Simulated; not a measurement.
# GaP (rock salt): energy and pressure against volume

Aim: for GaP (rock salt), map energy and pressure against volume.

Method: DFT PBEsol, scalar-relativistic, plane waves, PAW.

## Step 1: The starting structure

It takes space group Fm-3m (No. 225, cubic). The conventional cell has a = 5.167 Å, b = 5.167 Å, c = 5.167 Å, α = 90.00°, β = 90.00°, γ = 90.00°. Around Ga (site symmetry m-3m) lie 6 P at 2.58 Å. Around P (site symmetry m-3m) lie 6 Ga at 2.58 Å.

Coordinates:

```cif
data_structure
_symmetry_space_group_name_H-M 'Fm-3m'
_symmetry_Int_Tables_number 225
_cell_length_a 5.1671
_cell_length_b 5.1671
_cell_length_c 5.1671
_cell_angle_alpha 90.000
_cell_angle_beta 90.000
_cell_angle_gamma 90.000
_cell_volume 137.96
loop_
_atom_site_label
_atom_site_type_symbol
_atom_site_symmetry_multiplicity
_atom_site_Wyckoff_symbol
_atom_site_fract_x
_atom_site_fract_y
_atom_site_fract_z
_atom_site_occupancy
Ga1 Ga 4 a 0.00000 0.00000 0.00000 1
P1 P 4 b 0.50000 0.00000 0.00000 1
```

## Step 2: Volume × 1.04

Contents of input.yaml:

```yaml
crystal:
  lattice:
    - [0.0, 2.5835564797, 2.5835564797]
    - [2.5835564797, 0.0, 2.5835564797]
    - [2.5835564797, 2.5835564797, 0.0]
  atoms:
    - { symbol: Ga, position: [0.0, 0.0, 0.0] }
    - { symbol: P, position: [0.5, 0.5, 0.5] }
scf:
  occupations: { method: gaussian, width: 0.1 }
output:
  forces: true
  stress: true
  eigenvalues: true
  write_density: true
  write_potential: true
  elf: true
  volumetric_format: npy
hamiltonian:
  xc: pbesol
basis:
  ecutwfc: 500
kpoints:
  mp_grid: { grid: [18, 18, 18] }
```

Command:

```bash
> dft run input.yaml --threads 1 --pin off --max-ram 2867MiB --backend cpu --events-out ev --progress --plain --runs-dir out
```

Standard output, cut to the lines that bear on the results:

```text
[...]
Pseudopotentials: kind: paw
Pseudopotential: Ga, paw, valence charge 13, recommended cutoff 420 eV (normal), Ga.paw
Pseudopotential: P, paw, valence charge 5, recommended cutoff 420 eV (normal), P.paw
Functional definition: PBEsol
[...]
Crystal: 2 atoms, lattice volume = 34.489 Å³
Basis set: ecut = 500 eV, 893 PW (Γ), exchange–correlation on 54×54×54 points (8 copies of the dense FFT grid, shifted against one another)
Bands: 13, of which v1, the nominal top of the filled ones, is band 9 counted from 1 (8 counted from 0)
Symmetry: 48 space group operations
Space group: Fm-3m (ITA 225), of the structure as read, at distance tolerance 3.3e-5 Å
k-points: 195 of 5832
[...]
SCF iter   1: F=—  HF=-4483.363100 eV  |F-HF|=—  |Δ(HF+E_count)|=         —  Δρ=6.00e-3  dr2=1.68e-2  ethr=1.77e-3  ⟨swp⟩=5.7  Hψ=15699  notcnv=0
[...]
SCF iter   7: F=-4483.357040 eV  HF=-4483.357040 eV  |F-HF|=7.94e-8  |Δ(HF+E_count)|=   6.98e-8  Δρ=1.49e-5  dr2=4.41e-8  ethr=5.56e-10  ⟨swp⟩=10.3  Hψ=17818  notcnv=0
[...]
SCF converged after 7 iterations
Free energy (F): -4483.357040 eV
[...]
E sigma→0 (E₀):  -4483.354169 eV
Entropy (-TS):   -0.005742 eV (-2.871 meV/atom)
Fermi energy:    9.136635 eV
[...]
--- Forces (eV/Å), atoms counted from 1 ---
  atom   1  Ga     0.00000000     0.00000000    -0.00000000
  atom   2  P      0.00000000     0.00000000    -0.00000000
[...]
--- Stress (GPa, compression-positive) ---
       -4.134969      -0.000000       0.000000
        0.000000      -4.134969       0.000000
        0.000000       0.000000      -4.134969
  P = ⅓ Tr σ = -4.1350 GPa (-41.350 kbar)
--- Band table (eV; the first three rows and the last of 195) ---
  k-point 0: bands = ["-5.5231", "-5.5231", "-5.4997", "-5.4997", "-5.4997", "-4.0498", "9.1192", "9.1192", "9.1192", "10.4644", "16.1177", "16.1177", "16.1177"]
[...]
```

Wall time 12 s (1 thread of Intel Xeon at 2.30GHz, shared host); peak memory 0.46 GiB.

Axes a, b and c in the maps are those of this run's conventional cell (a, b, c = 5.167, 5.167, 5.167 Å).

Density in a lattice plane of the grid's cell (edges 5.17 and 5.17 Å, at 0.000 of the third edge), which holds Ga and P.

Values in e/Å³, 12 rows by 12 columns:
```
 8.70  2.10  0.40  0.28  0.50  0.65  0.45  0.65  0.49  0.28  0.40  2.11
 0.60  0.40  0.20  0.16  0.27  0.50  0.62  0.49  0.27  0.16  0.20  0.40
 0.36  0.28  0.16  0.12  0.16  0.28  0.36  0.28  0.16  0.12  0.16  0.28
 0.62  0.50  0.27  0.16  0.20  0.40  0.60  0.40  0.20  0.16  0.27  0.49
 0.45  0.65  0.50  0.28  0.40  2.10  8.70  2.11  0.40  0.28  0.49  0.65
 0.05  0.45  0.62  0.36  0.60  8.70 52.41  8.70  0.60  0.36  0.62  0.45
 0.45  0.65  0.49  0.28  0.40  2.11  8.70  2.10  0.40  0.28  0.50  0.65
 0.62  0.49  0.27  0.16  0.20  0.40  0.60  0.40  0.20  0.16  0.27  0.50
 0.36  0.28  0.16  0.12  0.16  0.28  0.36  0.28  0.16  0.12  0.16  0.28
 0.60  0.40  0.20  0.16  0.27  0.49  0.62  0.50  0.27  0.16  0.20  0.40
 8.70  2.11  0.40  0.28  0.49  0.65  0.45  0.65  0.50  0.28  0.40  2.10
52.41  8.70  0.60  0.36  0.62  0.45  0.05  0.45  0.62  0.36  0.60  8.70
```
Columns run along the first of these edges and rows up along the second, over one cell in 12 and 12 even steps from the bottom left corner. Atoms in the plane (fractional): Ga at (0.00, 0.00), Ga at (0.50, 0.50), P at (0.00, 0.50), P at (0.50, 0.00).

ELF in the same plane.

Ten even steps from ' ' (0.01) to '@' (0.84):
```
    ..::--==**%%@@%%==      ==%%@@%%**==--::..  
....::::--==++##@@@@%%**++**%%@@@@##++==--::::..
::::::::::--==++##%%@@@@@@@@@@%%##++==--::::::::
--------::::::--++##%%@@@@@@%%##++--::::::------
##****++--::..::--++****##****++--::..::--++****
@@@@%%##++--::::::--------------::::::--++##%%@@
@@@@@@%%##++==--::::::::::::::::::--==++##%%@@@@
++**%%@@@@##++==--::::......::::--==++##@@@@%%**
    ==%%@@%%**==--::..      ..::--==**%%@@%%==  
    ::%%@@@@##==--..    ++    ..--==##@@@@%%::  
    ==%%@@%%**==--::..      ..::--==**%%@@%%==  
++**%%@@@@##++==--::::......::::--==++##@@@@%%**
@@@@@@%%##++==--::::::::::::::::::--==++##%%@@@@
@@@@%%##++--::::::--------------::::::--++##%%@@
##****++--::..::--++****##****++--::..::--++****
--------::::::--++##%%@@@@@@%%##++--::::::------
::::::::::--==++##%%@@@@@@@@@@%%##++==--::::::::
....::::--==++##@@@@%%**++**%%@@@@##++==--::::..
    ..::--==**%%@@%%==      ==%%@@%%**==--::..  
++    ..--==##@@@@%%::      ::%%@@@@##==--..    
```
Columns run along the first of these edges and rows up along the second, over one cell in 24 and 20 even steps from the bottom left corner. Atoms in the plane (fractional): Ga at (0.00, 0.00), Ga at (0.50, 0.50), P at (0.00, 0.50), P at (0.50, 0.00).

Both are smooth fields of the valence electrons: close to the nuclei they are not physical.

Outside the cores ELF peaks at 0.85 in the shell around P, 0.8 Å from P.

## Step 3: Volume × 1.0

Contents of input.yaml:

```yaml
crystal:
  lattice:
    - [0.0, 2.55, 2.55]
    - [2.55, 0.0, 2.55]
    - [2.55, 2.55, 0.0]
  atoms:
    - { symbol: Ga, position: [0.0, 0.0, 0.0] }
    - { symbol: P, position: [0.5, 0.5, 0.5] }
scf:
  occupations: { method: gaussian, width: 0.1 }
output:
  forces: true
  stress: true
  eigenvalues: true
hamiltonian:
  xc: pbesol
basis:
  ecutwfc: 500
kpoints:
  mp_grid: { grid: [18, 18, 18] }
```

Command:

```bash
> dft run input.yaml --threads 1 --pin off --max-ram 2867MiB --backend cpu --events-out ev --progress --plain --runs-dir out
```

Standard output, cut to the lines that bear on the results:

```text
[...]
[... 4 set-up lines as earlier in the session ...]
[...]
Crystal: 2 atoms, lattice volume = 33.163 Å³
Basis set: ecut = 500 eV, 869 PW (Γ), exchange–correlation on 54×54×54 points (8 copies of the dense FFT grid, shifted against one another)
Bands: 13, of which v1, the nominal top of the filled ones, is band 9 counted from 1 (8 counted from 0)
[... 1 set-up line as earlier in the session ...]
Space group: Fm-3m (ITA 225), of the structure as read, at distance tolerance 3.2e-5 Å
k-points: 195 of 5832
[...]
SCF iter   1: F=—  HF=-4483.383237 eV  |F-HF|=—  |Δ(HF+E_count)|=         —  Δρ=6.07e-3  dr2=1.52e-2  ethr=1.77e-3  ⟨swp⟩=5.7  Hψ=15790  notcnv=0
[...]
SCF iter   7: F=-4483.377547 eV  HF=-4483.377547 eV  |F-HF|=1.03e-7  |Δ(HF+E_count)|=   1.11e-7  Δρ=1.81e-5  dr2=6.16e-8  ethr=5.56e-10  ⟨swp⟩=6.6  Hψ=12215  notcnv=0
[...]
SCF converged after 7 iterations
Free energy (F): -4483.377547 eV
[...]
E sigma→0 (E₀):  -4483.374847 eV
Entropy (-TS):   -0.005401 eV (-2.700 meV/atom)
Fermi energy:    9.709690 eV
[...]
--- Forces (eV/Å), atoms counted from 1 ---
  atom   1  Ga     0.00000000     0.00000000     0.00000000
  atom   2  P      0.00000000    -0.00000000     0.00000000
[...]
--- Stress (GPa, compression-positive) ---
       -0.688313      -0.000000      -0.000000
        0.000000      -0.688313      -0.000000
       -0.000000       0.000000      -0.688313
  P = ⅓ Tr σ = -0.6883 GPa (-6.883 kbar)
--- Band table (eV; the first three rows and the last of 195) ---
  k-point 0: bands = ["-5.0016", "-5.0016", "-4.9758", "-4.9758", "-4.9758", "-3.8155", "9.6845", "9.6845", "9.6845", "11.4416", "16.6682", "16.6682", "16.6682"]
[...]
```

It took 11 s on 1 thread of Intel Xeon at 2.30GHz, shared host; peak memory 0.45 GiB.

## Step 4: Volume × 0.96

input.yaml, as its differences from that of step 3:

```diff
@@ -2,5 +2,5 @@
   lattice:
-    - [0.0, 2.55, 2.55]
-    - [2.55, 0.0, 2.55]
-    - [2.55, 2.55, 0.0]
+    - [0.0, 2.5155363158, 2.5155363158]
+    - [2.5155363158, 0.0, 2.5155363158]
+    - [2.5155363158, 2.5155363158, 0.0]
   atoms:
```

Command:

```bash
> dft run input.yaml --threads 1 --pin off --max-ram 2867MiB --backend cpu --events-out ev --progress --plain --runs-dir out
```

Standard output, cut to the lines that bear on the results:

```text
[...]
SCF converged after 6 iterations
Free energy (F): -4483.366014 eV
[...]
E sigma→0 (E₀):  -4483.363469 eV
Entropy (-TS):   -0.005088 eV (-2.544 meV/atom)
Fermi energy:    10.330112 eV
[...]
--- Forces (eV/Å), atoms counted from 1 ---
  atom   1  Ga    -0.00000000     0.00000000    -0.00000000
  atom   2  P      0.00000000    -0.00000000     0.00000000
[...]
--- Stress (GPa, compression-positive) ---
        3.636732      -0.000000      -0.000000
        0.000000       3.636732       0.000000
       -0.000000      -0.000000       3.636732
  P = ⅓ Tr σ = 3.6367 GPa (36.367 kbar)
--- Band table (eV; the first three rows and the last of 195) ---
  k-point 0: bands = ["-4.4440", "-4.4440", "-4.4156", "-4.4156", "-4.4156", "-3.5636", "10.2961", "10.2961", "10.2961", "12.5040", "17.2613", "17.2613", "17.2613"]
[...]
```

Wall time 12 s (1 thread of Intel Xeon at 2.30GHz, shared host); peak memory 0.44 GiB.

## Step 5: Volume × 0.92

Contents of input.yaml:

```yaml
crystal:
  lattice:
    - [0.0, 2.4801015069, 2.4801015069]
    - [2.4801015069, 0.0, 2.4801015069]
    - [2.4801015069, 2.4801015069, 0.0]
  atoms:
    - { symbol: Ga, position: [0.0, 0.0, 0.0] }
    - { symbol: P, position: [0.5, 0.5, 0.5] }
scf:
  occupations: { method: gaussian, width: 0.1 }
output:
  forces: true
  stress: true
  eigenvalues: true
  write_density: true
  write_potential: true
  elf: true
  volumetric_format: npy
hamiltonian:
  xc: pbesol
basis:
  ecutwfc: 500
kpoints:
  mp_grid: { grid: [18, 18, 18] }
```

Command:

```bash
> dft run input.yaml --threads 1 --pin off --max-ram 2867MiB --backend cpu --events-out ev --progress --plain --runs-dir out
```

Standard output, cut to the lines that bear on the results:

```text
[...]
[... 4 set-up lines as earlier in the session ...]
[...]
Crystal: 2 atoms, lattice volume = 30.510 Å³
Basis set: ecut = 500 eV, 749 PW (Γ), exchange–correlation on 54×54×54 points (8 copies of the dense FFT grid, shifted against one another)
Bands: 13, of which v1, the nominal top of the filled ones, is band 9 counted from 1 (8 counted from 0)
[... 1 set-up line as earlier in the session ...]
Space group: Fm-3m (ITA 225), of the structure as read, at distance tolerance 3.1e-5 Å
k-points: 195 of 5832
[...]
SCF iter   1: F=—  HF=-4483.320050 eV  |F-HF|=—  |Δ(HF+E_count)|=         —  Δρ=6.72e-3  dr2=1.43e-2  ethr=1.77e-3  ⟨swp⟩=5.7  Hψ=15825  notcnv=0
[...]
SCF iter   6: F=-4483.314314 eV  HF=-4483.314314 eV  |F-HF|=1.83e-8  |Δ(HF+E_count)|=   2.71e-7  Δρ=1.02e-5  dr2=1.41e-8  ethr=5.56e-10  ⟨swp⟩=8.8  Hψ=19245  notcnv=0
[...]
SCF converged after 6 iterations
Free energy (F): -4483.314314 eV
[...]
E sigma→0 (E₀):  -4483.311918 eV
Entropy (-TS):   -0.004792 eV (-2.396 meV/atom)
Fermi energy:    11.004201 eV
[...]
--- Forces (eV/Å), atoms counted from 1 ---
  atom   1  Ga    -0.00000000     0.00000000    -0.00000000
  atom   2  P      0.00000000    -0.00000000    -0.00000000
[...]
--- Stress (GPa, compression-positive) ---
        9.054522       0.000000       0.000000
        0.000000       9.054522       0.000000
       -0.000000       0.000000       9.054522
  P = ⅓ Tr σ = 9.0545 GPa (90.545 kbar)
--- Band table (eV; the first three rows and the last of 195) ---
  k-point 0: bands = ["-3.8456", "-3.8456", "-3.8144", "-3.8144", "-3.8144", "-3.2915", "10.9597", "10.9597", "10.9597", "13.6627", "17.9023", "17.9023", "17.9023"]
[...]
```

Run time: 13 s. Hardware: 1 thread of Intel Xeon at 2.30GHz, shared host; peak memory 0.45 GiB.

Axes a, b and c in the maps are those of this run's conventional cell (a, b, c = 4.960, 4.960, 4.960 Å).

Density in a lattice plane of the grid's cell (edges 4.96 and 4.96 Å, at 0.000 of the third edge), which holds Ga and P.

Ten even steps from ' ' (0.03 e/Å³) to '@' (52.34 e/Å³):
```
++--..                                      ..--
..                                              
                                                
                                                
                                                
                                                
                                                
                        ..                      
                    ..--++--..                  
                    ..**@@**..                  
                    ..--++--..                  
                        ..                      
                                                
                                                
                                                
                                                
                                                
..                                              
++--..                                      ..--
@@**..                                      ..**
```
Columns run along the first of these edges and rows up along the second, over one cell in 24 and 20 even steps from the bottom left corner. Atoms in the plane (fractional): Ga at (0.00, 0.00), Ga at (0.50, 0.50), P at (0.00, 0.50), P at (0.50, 0.00).

ELF in the same plane.

Values, 12 rows by 12 columns:
```
0.05 0.14 0.27 0.55 0.80 0.54 0.19 0.55 0.80 0.55 0.27 0.14
0.27 0.27 0.26 0.33 0.61 0.80 0.84 0.80 0.61 0.33 0.26 0.27
0.61 0.55 0.33 0.18 0.33 0.55 0.61 0.55 0.33 0.18 0.33 0.55
0.84 0.80 0.61 0.33 0.26 0.27 0.27 0.27 0.26 0.33 0.61 0.80
0.19 0.54 0.80 0.55 0.27 0.14 0.05 0.14 0.27 0.55 0.80 0.55
0.02 0.19 0.84 0.61 0.27 0.05 0.44 0.05 0.27 0.61 0.84 0.19
0.19 0.55 0.80 0.55 0.27 0.14 0.05 0.14 0.27 0.55 0.80 0.54
0.84 0.80 0.61 0.33 0.26 0.27 0.27 0.27 0.26 0.33 0.61 0.80
0.61 0.55 0.33 0.18 0.33 0.55 0.61 0.55 0.33 0.18 0.33 0.55
0.27 0.27 0.26 0.33 0.61 0.80 0.84 0.80 0.61 0.33 0.26 0.27
0.05 0.14 0.27 0.55 0.80 0.55 0.19 0.54 0.80 0.55 0.27 0.14
0.44 0.05 0.27 0.61 0.84 0.19 0.02 0.19 0.84 0.61 0.27 0.05
```
Columns run along the first of these edges and rows up along the second, over one cell in 12 and 12 even steps from the bottom left corner. Atoms in the plane (fractional): Ga at (0.00, 0.00), Ga at (0.50, 0.50), P at (0.00, 0.50), P at (0.50, 0.00).

Both are smooth fields of the valence electrons: close to the nuclei they are not physical.

The highest ELF values outside the cores: 0.84 in the shell around P, 0.8 Å from P.

(Continued in part 2 of 2.)
